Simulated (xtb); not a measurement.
# C3H10OSi (trimethylsilanol): GFN2-xTB

Wanted: a structure relaxation of C3H10OSi (trimethylsilanol). 

Program for the calculation: xtb 6.7.1 later snapshot.

4 further runs of the same task are left out: 1 that didn't finish, 3 set aside as unsound or not needed.

### 1 The structure to begin with

C3H10OSi: 15 atoms, total charge 0, spin state singlet. As SMILES, `C[Si](C)(C)O`. The shape is that of a GFN2-xTB optimisation. This is one conformer, not always the lowest. The run starts from this shape.

Bond lengths: Si1–O2 1.639 Å, Si1–C4 1.908 Å, Si1–C8 1.898 Å, Si1–C12 1.908 Å, O2–H3 0.953 Å, C4–H5 1.085 Å, C4–H6 1.087 Å, C4–H7 1.086 Å, C8–H9 1.085 Å, C8–H10 1.085 Å, C8–H11 1.085 Å, C12–H13 1.086 Å, C12–H14 1.087 Å, C12–H15 1.085 Å. Some angles: O2–Si1–C4 110.8°, O2–Si1–C8 103.4°, O2–Si1–C12 110.8°, C4–Si1–C8 111.5°, C4–Si1–C12 108.9°, C8–Si1–C12 111.4°, Si1–O2–H3 121.5°, Si1–C4–H5 111.6°, Si1–C4–H6 111.7°, Si1–C4–H7 111.1°.

### 2 A structure relaxation at GFN2-xTB

Input file input.inp:

```
$chrg 0
$spin 0
$end
```

Input file struc.xyz:

```xyz
15

Si    -0.02109000     0.03771000     0.29809000
O     -0.05335000     0.12051000     1.93464000
H      0.37293000    -0.53869000     2.47564000
C      1.77546000     0.01429000    -0.34269000
H      1.81557000     0.09186000    -1.42415000
H      2.28870000    -0.90285000    -0.06583000
H      2.34656000     0.84347000     0.06477000
C     -0.93210000     1.61378000    -0.23999000
H     -1.04727000     1.65575000    -1.31825000
H     -0.39320000     2.50276000     0.07096000
H     -1.92193000     1.66017000     0.20206000
C     -0.91655000    -1.52994000    -0.31859000
H     -1.92179000    -1.59085000     0.08808000
H     -0.39067000    -2.43463000    -0.02468000
H     -1.00128000    -1.54333000    -1.40006000
```

Command:

```sh
xtb struc.xyz --opt vtight --input input.inp --gfn2 > run.log 2> xtb.err
```

Standard output:

```text
* xtb version 6.7.1
[...]
          :  # basis functions                  36          :
[...]
          :  # electrons                        32          :
[...]
          :  Hamiltonian                  GFN2-xTB          :
[...]
          :  net charge                          0          :
          :  unpaired electrons                  0          :
[...]
   *** convergence criteria satisfied after 11 iterations ***
[...]
   *** GEOMETRY OPTIMIZATION CONVERGED AFTER 14 ITERATIONS ***
[...]
   *** convergence criteria satisfied after 3 iterations ***
[...]
         ::                     SUMMARY                     ::
         :::::::::::::::::::::::::::::::::::::::::::::::::::::
         :: total energy             -17.344807558317 Eh    ::
         :: gradient norm              0.000056921695 Eh/a0 ::
         :: HOMO-LUMO gap              7.286160603295 eV    ::
         ::.................................................::
         :: SCC energy               -17.566801022553 Eh    ::
         :: -> isotropic ES            0.044741639986 Eh    ::
         :: -> anisotropic ES          0.006290063212 Eh    ::
         :: -> anisotropic XC          0.007556580739 Eh    ::
         :: -> dispersion             -0.008256793970 Eh    ::
         :: repulsion energy           0.221993464236 Eh    ::
         :: add. restraining           0.000000000000 Eh    ::
         :: total charge               0.000000000000 e     ::
         :::::::::::::::::::::::::::::::::::::::::::::::::::::
[...]
        16        2.0000           -0.3855065             -10.4902 (HOMO)
        17                         -0.1177451              -3.2040 (LUMO)
[...]
     #   Z          covCN         q      C6AA      α(0)
     1  14          3.394     0.538   106.339    20.330
     2   8          1.575    -0.474    22.390     6.385
     3   1          0.809     0.302     0.715     1.327
     4   6          3.649    -0.210    25.037     7.189
     5   1          0.925     0.028     2.622     2.532
     6   1          0.925     0.024     2.674     2.557
     7   1          0.925     0.029     2.595     2.519
     8   6          3.650    -0.201    24.846     7.160
     9   1          0.925     0.024     2.671     2.556
    10   1          0.925     0.034     2.530     2.487
    11   1          0.925     0.034     2.526     2.485
    12   6          3.649    -0.210    25.036     7.188
    13   1          0.925     0.030     2.593     2.518
    14   1          0.925     0.024     2.674     2.557
[...]
     #   Z sym  total        # sym  WBO       # sym  WBO       # sym  WBO
 ---------------------------------------------------------------------------
     1  14      3.861 --     2      1.165     8      0.886    12      0.877
                             4      0.877
     2   8      2.172 --     1      1.165     3      0.888
     3   1      0.909 --     2      0.888
     4   6      3.977 --     5      0.994     7      0.990     6      0.990
                             1      0.877
     5   1      0.999 --     4      0.994
     6   1      0.999 --     4      0.990
     7   1      0.999 --     4      0.990
     8   6      3.982 --     9      0.995    10      0.990    11      0.990
                             1      0.886
     9   1      0.999 --     8      0.995
    10   1      0.999 --     8      0.990
[...]
molecular dipole:
                 x           y           z       tot (Debye)
 q only:        0.191      -0.325       0.149
   full:        0.266      -0.459       0.028       1.350
molecular quadrupole (traceless):
[...]
          | TOTAL ENERGY              -17.344807558317 Eh   |
          | GRADIENT NORM               0.000056921695 Eh/α |
          | HOMO-LUMO GAP               7.286160603295 eV   |
           -------------------------------------------------
[...]
```

Standard error:

```text
normal termination of xtb
```

It took 0.082 s on 1 thread of Arm Neoverse V2, shared host.

The path in brief:

```
step  energy from the first frame kept (eV)
   0                                 0.0000
   1                                 0.0000
   2                                -0.0001
   3                                -0.0002
   4                                -0.0002
   5                                -0.0002
   6                                -0.0003
   7                                -0.0003
   8                                -0.0003
   9                                -0.0003
  10                                -0.0003
  11                                -0.0003
  12                                -0.0003
  13                                -0.0003
```

After the run. Bond lengths: Si1–O2 1.640 Å, Si1–C4 1.907 Å, Si1–C8 1.898 Å, Si1–C12 1.907 Å, O2–H3 0.953 Å, C4–H5 1.085 Å, C4–H6 1.087 Å, C4–H7 1.086 Å, C8–H9 1.085 Å, C8–H10 1.085 Å, C8–H11 1.085 Å, C12–H13 1.086 Å, C12–H14 1.087 Å, C12–H15 1.085 Å. Some angles: O2–Si1–C4 110.8°, O2–Si1–C8 103.4°, O2–Si1–C12 110.8°, C4–Si1–C8 111.5°, C4–Si1–C12 108.9°, C8–Si1–C12 111.5°, Si1–O2–H3 121.5°, Si1–C4–H5 111.7°, Si1–C4–H6 111.7°, Si1–C4–H7 111.1°.

### 3 Results

Level: GFN2-xTB.

| quantity | value |
| --- | --- |
| total energy at the end | -17.34481 Eh |
| dipole moment | 1.35 D |
| HOMO energy | -10.49 eV |
| LUMO energy | -3.20 eV |
| HOMO–LUMO gap | 7.29 eV |
| dispersion energy | -21.68 kJ/mol |
| mean polarisability (D4 model) | 72.3 bohr³ |

At the final geometry: Bond lengths: Si1–O2 1.640 Å, Si1–C4 1.907 Å, Si1–C8 1.898 Å, Si1–C12 1.907 Å, O2–H3 0.953 Å, C4–H5 1.085 Å, C4–H6 1.087 Å, C4–H7 1.086 Å, C8–H9 1.085 Å, C8–H10 1.085 Å, C8–H11 1.085 Å, C12–H13 1.086 Å, C12–H14 1.087 Å, C12–H15 1.085 Å. Some angles: O2–Si1–C4 110.8°, O2–Si1–C8 103.4°, O2–Si1–C12 110.8°, C4–Si1–C8 111.5°, C4–Si1–C12 108.9°, C8–Si1–C12 111.5°, Si1–O2–H3 121.5°, Si1–C4–H5 111.7°, Si1–C4–H6 111.7°, Si1–C4–H7 111.1°. The optimisation took 14 steps and changed the energy by -0.000 eV. Mulliken charges run from -0.47 on O2 to +0.54 on Si1.
